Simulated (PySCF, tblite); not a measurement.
# GeH₆HfO₇, a small molecule taken as a stand-in for a surface group (oxygen-backed Ge): NMR shifts, core binding energies and electronic excitations, part 2 of 2

tblite 0.8.0 and PySCF 2.14.0. Atoms count from 0, parts from 1.

## (5) X-ray photoelectron lines: SCAN, X2C

What the job is given:

```
{"job": {"kind": "xps", "holes": 5}, "charge": 0, "multiplicity": 1}
O     -0.898733    -0.605951    -0.901584
Ge     0.844051    -0.565566    -1.393628
O      1.105093     0.155100    -2.968706
O      1.397856    -2.220036    -1.498626
O      1.292167     0.404494    -0.034711
Hf    -0.372538     0.601124     1.152368
O     -1.582799     1.991401     0.556923
O      0.424995     1.275134     2.771492
O     -1.198604    -1.074059     1.788538
H     -1.291857    -1.474350    -0.742093
H      1.140087     1.117998    -2.922024
H      1.934473    -2.369358    -2.285889
H     -2.386127     2.456376     0.336808
H      0.882710     1.714724     3.482977
H     -1.300919    -1.432157     2.672786
```

With the program's defaults for keys left out, this is: delta-SCF UKS SCAN, pcX-2 on the ionised atom, pcseg-1 elsewhere (x2c-SVPall past Kr), spin-free X2C.

The log of the run:

```text
ground state, core basis on atom 0 (O), 252 functions
  cycle   1  E = -17703.82112193  |g| = 1.89e+00
  cycle   2  E = -17700.83120753  |g| = 4.31e+00
  cycle   3  E = -17704.37941273  |g| = 6.68e-01
  cycle   4  E = -17704.47408117  |g| = 2.51e-01
  cycle   5  E = -17704.48234852  |g| = 1.07e-01
  cycle   6  E = -17704.48456760  |g| = 3.77e-02
  cycle   7  E = -17704.48477542  |g| = 1.70e-02
  cycle   8  E = -17704.48483400  |g| = 4.36e-03
  cycle   9  E = -17704.48483349  |g| = 2.95e-03
  cycle  10  E = -17704.48482884  |g| = 3.48e-04
  E(ground) = -17704.91225874 Eh
hole in O 1s of atom 0
  cycle   1  E = -17683.85793873  |g| = 2.23e+00
  cycle   2  E = -17680.79924478  |g| = 2.89e+00
  cycle   3  E = -17683.95308383  |g| = 1.30e+00
  cycle   4  E = -17684.60711347  |g| = 4.70e-01
  cycle   5  E = -17684.65094923  |g| = 3.06e-01
  cycle   6  E = -17684.67865637  |g| = 1.50e-01
  cycle   7  E = -17684.68669064  |g| = 5.19e-02
  cycle   8  E = -17684.68778520  |g| = 1.37e-02
  cycle   9  E = -17684.68782855  |g| = 8.73e-03
  cycle  10  E = -17684.68786038  |g| = 1.39e-03
  cycle  11  E = -17684.68785783  |g| = 9.55e-04
  cycle  12  E = -17684.68785682  |g| = 4.30e-04
  E(ion) = -17685.11674386 Eh   <S^2> = 0.7626   hole on atom = 1.000   binding energy = 538.663 eV
ground state, core basis on atom 2 (O), 252 functions
  cycle   1  E = -17704.48511555  |g| = 1.36e-01
  cycle   2  E = -17704.47910074  |g| = 2.06e-01
  cycle   3  E = -17704.48669836  |g| = 4.19e-02
  cycle   4  E = -17704.48695486  |g| = 1.89e-02
  cycle   5  E = -17704.48702816  |g| = 4.37e-03
  cycle   6  E = -17704.48703128  |g| = 1.76e-03
  cycle   7  E = -17704.48702578  |g| = 2.75e-04
  E(ground) = -17704.91425394 Eh
hole in O 1s of atom 2
  cycle   1  E = -17683.86111920  |g| = 2.22e+00
  cycle   2  E = -17678.90942739  |g| = 3.21e+00
  cycle   3  E = -17683.52753757  |g| = 1.57e+00
  cycle   4  E = -17684.53790044  |g| = 5.98e-01
  cycle   5  E = -17684.44509553  |g| = 7.65e-01
  cycle   6  E = -17684.67813656  |g| = 1.55e-01
  cycle   7  E = -17684.68428866  |g| = 9.03e-02
  cycle   8  E = -17684.68734665  |g| = 1.81e-02
  cycle   9  E = -17684.68743550  |g| = 9.80e-03
  cycle  10  E = -17684.68746675  |g| = 3.01e-03
  cycle  11  E = -17684.68746946  |g| = 9.12e-04
  cycle  12  E = -17684.68746937  |g| = 4.77e-04
  E(ion) = -17685.11606284 Eh   <S^2> = 0.7628   hole on atom = 1.000   binding energy = 538.736 eV
ground state, core basis on atom 3 (O), 252 functions
  cycle   1  E = -17704.48503023  |g| = 1.28e-01
  cycle   2  E = -17704.48008037  |g| = 1.86e-01
  cycle   3  E = -17704.48618854  |g| = 4.49e-02
  cycle   4  E = -17704.48652026  |g| = 1.53e-02
  cycle   5  E = -17704.48656666  |g| = 4.51e-03
  cycle   6  E = -17704.48656892  |g| = 1.64e-03
  cycle   7  E = -17704.48656407  |g| = 2.01e-04
  E(ground) = -17704.91448159 Eh
hole in O 1s of atom 3
  cycle   1  E = -17683.86018186  |g| = 2.22e+00
  cycle   2  E = -17678.71914275  |g| = 3.22e+00
  cycle   3  E = -17683.47467107  |g| = 1.59e+00
  cycle   4  E = -17684.54540554  |g| = 5.78e-01
  cycle   5  E = -17684.47627628  |g| = 7.14e-01
  cycle   6  E = -17684.67168957  |g| = 1.82e-01
  cycle   7  E = -17684.68107511  |g| = 9.85e-02
  cycle   8  E = -17684.68477061  |g| = 1.75e-02
  cycle   9  E = -17684.68482444  |g| = 1.25e-02
  cycle  10  E = -17684.68488675  |g| = 2.74e-03
  cycle  11  E = -17684.68489171  |g| = 9.82e-04
  cycle  12  E = -17684.68489035  |g| = 7.90e-04
  cycle  13  E = -17684.68488542  |g| = 1.80e-04
  E(ion) = -17685.11423675 Eh   <S^2> = 0.7626   hole on atom = 1.000   binding energy = 538.792 eV
ground state, core basis on atom 4 (O), 252 functions
  cycle   1  E = -17704.48563172  |g| = 1.43e-01
  cycle   2  E = -17704.47465172  |g| = 2.66e-01
  cycle   3  E = -17704.48734497  |g| = 5.65e-02
  cycle   4  E = -17704.48762308  |g| = 4.08e-02
  cycle   5  E = -17704.48793459  |g| = 4.44e-03
  cycle   6  E = -17704.48792312  |g| = 1.67e-03
  cycle   7  E = -17704.48792149  |g| = 3.14e-04
  E(ground) = -17704.91461736 Eh
hole in O 1s of atom 4
  cycle   1  E = -17683.90153418  |g| = 2.24e+00
  cycle   2  E = -17683.12696600  |g| = 2.40e+00
  cycle   3  E = -17684.55708524  |g| = 7.22e-01
  cycle   4  E = -17684.58446429  |g| = 6.70e-01
  cycle   5  E = -17684.75179064  |g| = 1.58e-01
  cycle   6  E = -17684.75999466  |g| = 7.00e-02
  cycle   7  E = -17684.76180984  |g| = 1.38e-02
  cycle   8  E = -17684.76186341  |g| = 8.57e-03
  cycle   9  E = -17684.76187872  |g| = 3.55e-03
  cycle  10  E = -17684.76188551  |g| = 7.98e-04
  cycle  11  E = -17684.76188781  |g| = 6.29e-04
  cycle  12  E = -17684.76189154  |g| = 2.00e-04
  E(ion) = -17685.18903973 Eh   <S^2> = 0.7648   hole on atom = 1.000   binding energy = 536.760 eV
ground state, core basis on atom 6 (O), 252 functions
  cycle   1  E = -17704.48259278  |g| = 1.66e-01
  cycle   2  E = -17704.46406801  |g| = 3.36e-01
  cycle   3  E = -17704.48572961  |g| = 4.48e-02
  cycle   4  E = -17704.48601648  |g| = 2.52e-02
  cycle   5  E = -17704.48614567  |g| = 4.06e-03
  cycle   6  E = -17704.48614701  |g| = 1.67e-03
  cycle   7  E = -17704.48614439  |g| = 3.72e-04
  E(ground) = -17704.91261432 Eh
hole in O 1s of atom 6
  cycle   1  E = -17683.90583426  |g| = 2.23e+00
  cycle   2  E = -17681.04616307  |g| = 2.72e+00
  cycle   3  E = -17684.04761289  |g| = 1.24e+00
  cycle   4  E = -17684.65199497  |g| = 4.83e-01
  cycle   5  E = -17684.70198735  |g| = 3.04e-01
  cycle   6  E = -17684.73264491  |g| = 1.31e-01
  cycle   7  E = -17684.73851133  |g| = 4.62e-02
  cycle   8  E = -17684.73929895  |g| = 1.49e-02
  cycle   9  E = -17684.73938365  |g| = 4.25e-03
  cycle  10  E = -17684.73938766  |g| = 1.47e-03
  cycle  11  E = -17684.73939146  |g| = 1.36e-03
  cycle  12  E = -17684.73939045  |g| = 2.84e-04
  E(ion) = -17685.16710465 Eh   <S^2> = 0.7616   hole on atom = 1.000   binding energy = 537.303 eV
```

It took 1.7 min on 1 thread of Arm Neoverse V1, shared host; peak memory 1.1 GiB.

Atoms past Kr, which the light-atom basis doesn't hold, take an all-electron relativistic set.

The holes in one table. −ε is the ground-state orbital energy:

| hole | stands for | environment | ΔSCF (eV) | −ε (eV) | ⟨S²⟩ |
| --- | --- | --- | --- | --- | --- |
| O1s on O0 | O0 | oxygen bonded to Ge, Hf, H | 538.66 | 517.3 | 0.763 |
| O1s on O2 | O2 | oxygen bonded to Ge, H | 538.74 | 517.2 | 0.763 |
| O1s on O3 | O3 | oxygen bonded to Ge, H | 538.79 | 517.3 | 0.763 |
| O1s on O4 | O4 | oxygen bonded to Ge, Hf | 536.76 | 516.1 | 0.765 |
| O1s on O6 | O6 | oxygen bonded to Hf, H | 537.30 | 516.0 | 0.762 |

## (6) Ultraviolet spectrum: CAM-B3LYP/def2-SVPD

Settings changed since step 5:

```diff
@@ -1,2 +1,2 @@
-{"job": {"kind": "xps", "holes": 5}, "charge": 0, "multiplicity": 1}
+{"job": {"kind": "uv", "xc": "CAM-B3LYP", "basis": "def2-SVPD", "nstates": 6, "ntriplets": 2, "ip": true}, "charge": 0, "multiplicity": 1}
 O     -0.898733    -0.605951    -0.901584
```

Level: TDDFT CAM-B3LYP/def2-SVPD, vertical, gas phase, core orbitals frozen in the response.

The log of the run:

```text
coarse grid: 67352 points
cycle   1  E = -2654.2779795692  dE = -1.247e+01  |g| = 1.801e+00  |ddm| = 9.049e+00
cycle   2  E = -2653.8871367278  dE =  3.908e-01  |g| = 2.377e+00  |ddm| = 4.797e+00
cycle   3  E = -2654.8867000575  dE = -9.996e-01  |g| = 2.160e-01  |ddm| = 2.471e+00
cycle   4  E = -2654.8943027063  dE = -7.603e-03  |g| = 1.024e-01  |ddm| = 3.282e-01
cycle   5  E = -2654.8960992994  dE = -1.797e-03  |g| = 2.976e-02  |ddm| = 1.219e-01
cycle   6  E = -2654.8962702648  dE = -1.710e-04  |g| = 6.769e-03  |ddm| = 3.837e-02
cycle   7  E = -2654.8962783336  dE = -8.069e-06  |g| = 3.345e-03  |ddm| = 9.055e-03
cycle   8  E = -2654.8962804089  dE = -2.075e-06  |g| = 4.726e-04  |ddm| = 3.991e-03
final grid: 139104 points
cycle   9  E = -2654.8963244599  dE = -1.818e-07  |g| = 4.615e-04  |ddm| = 6.095e-03
cycle  10  E = -2654.8963244356  dE =  2.432e-08  |g| = 6.140e-04  |ddm| = 1.302e-03
cycle  11  E = -2654.8963245033  dE = -6.775e-08  |g| = 7.809e-05  |ddm| = 6.350e-04
cycle  12  E = -2654.8963245045  dE = -1.178e-09  |g| = 2.515e-05  |ddm| = 1.185e-04
cycle  13  E = -2654.8963245046  dE = -1.414e-10  |g| = 1.144e-05  |ddm| = 4.565e-05
converged SCF energy = -2654.8963245046

Static polarisability (au): isotropic 89.359, principal 80.163 86.729 101.185

Singlet excitations
state   eV       nm        f      main configurations
  1   7.1620    173.1   0.01224   H-1->L 0.43, H-3->L 0.22, H-4->L 0.09
  2   7.2327    171.4   0.01379   H-2->L 0.56, H-1->L 0.10
  3   7.3434    168.8   0.00502   H->L 0.49, H->L+1 0.27
  4   7.4751    165.9   0.00117   H-3->L 0.30, H-1->L 0.15, H-1->L+1 0.10
  5   7.6486    162.1   0.02912   H-4->L 0.33, H-3->L+1 0.10
  6   7.7240    160.5   0.00846   H-9->L 0.26, H-5->L 0.19, H-7->L 0.12

Triplet excitations (Tamm-Dancoff, eV): 6.7956 6.9270
Vertical electron affinity (delta-SCF) = -0.4696 eV
```

It took 13 min on 1 thread of Arm Neoverse V1, shared host; peak memory 2 GiB.

Frontier orbitals and where they lie:

| orbital | eV | atoms |
| --- | --- | --- |
| HOMO−3 | -10.37 | O7 32 %, O8 29 %, O4 19 % |
| HOMO−2 | -10.31 | O8 27 %, O4 26 %, O6 21 % |
| HOMO−1 | -10.23 | O8 28 %, O4 24 %, O6 24 % |
| HOMO | -10.10 | O6 40 %, O7 37 %, O8 9 % |
| LUMO | -0.10 | Ge1 29 %, Hf5 17 %, O3 11 % |
| LUMO+1 | 0.70 | Hf5 46 %, O8 7 %, O7 7 % |
| LUMO+2 | 1.02 | Hf5 45 %, O6 11 %, O2 8 % |

With each of the 6 states as a Gaussian band of 0.4 eV half-width at 1/e, the curve within the window shown has maxima at 166 nm (ε 2,100) L/(mol cm). Beyond the last state computed it falls off for lack of states. The curve at chosen wavelengths:

```
 nm  ε (L/mol/cm)
155           718
156           899
158          1283
159          1469
160          1639
162          1908
163          1999
165          2092
166          2098
167          2080
169          1985
170          1913
171          1825
173          1615
174          1495
175          1368
177          1105
178           974
179           848
181           617
182           516
184           346
185           278
186           221
188           134
189           103
```

Ground-state properties from the same run:

| property | computed |
| --- | --- |
| dipole moment (D) | 0.64 |
| polarisability (Å³) | 13.24 |
| HOMO–LUMO gap (eV) | 10.00 |
| −ε(HOMO) (eV) | 10.10 |

## (7) Results

The summary covers parts 1 to 2.

```
                                                    quantity                                                     value
                                                 point group                                                        C1
                        rotational constants (main isotopes)                                      1.71, 0.45, 0.43 GHz
              ¹H shifts against TMS (PBE0/def2-SVP+pcSseg-1)                    4.03, 3.03, 2.48, 2.28, 1.85, 1.84 ppm
             ¹⁷O shifts against H2O (PBE0/def2-SVP+pcSseg-1)          229.1, 186.6, 164.5, 158.7, 80.4, 54.2, 44.5 ppm
          ⁷³Ge shifts against GeMe4 (PBE0/def2-SVP+pcSseg-1)                                                   -18 ppm
O1s binding energies, SCAN/pcX-2 (standing for 5 of 7 atoms)  O3 538.79, O2 538.74, O0 538.66, O6 537.30, O4 536.76 eV
                        lowest singlet (CAM-B3LYP/def2-SVPD)                               7.16 eV (173 nm), f = 0.012
                    brightest single state of those computed                               state 5, 7.65 eV, f = 0.029
                                              lowest triplet                                                   6.80 eV
                           vertical electron affinity (ΔSCF)          -0.47 eV (unbound: the value hangs on the basis)
```

**Reading.** On relaxing, metal atoms bound new neighbours (O0–Hf5). Over 45 steps the energy fell by 1.597 eV; of the close pairs, Hf5–H13 changed most, 2.354 to 2.872 Å (PBE0/def2-SVP). At PBE0/def2-SVP+pcSseg-1: The widest tensor belongs to O8: span 341 ppm, with a paramagnetic part of -244 ppm. The O1s levels kept as sound span 2.03 eV, from O4 (oxygen bonded to Ge, Hf) up to O3 (oxygen bonded to Ge, H). Only 5 of the 7 O atoms are covered by sound results. The lowest singlet, at 7.16 eV, is HOMO−1→LUMO 0.43, HOMO−3→LUMO 0.22 and is weak; of the 6 states computed, the strongest absorption comes from state 5 at 7.65 eV. The lowest triplet lies 0.37 eV below the lowest singlet (triplets in Tamm-Dancoff, singlets in full TDDFT). Spin-orbit coupling, left out, mixes singlets and triplets in elements this heavy. Spin-orbit coupling is left out, which matters for shieldings and couplings at and beside the heavy atoms. A capped cluster stands for the solid here, so long-range fields and strain are missing, and bands or shifts of the capping hydrogens have no counterpart in it.
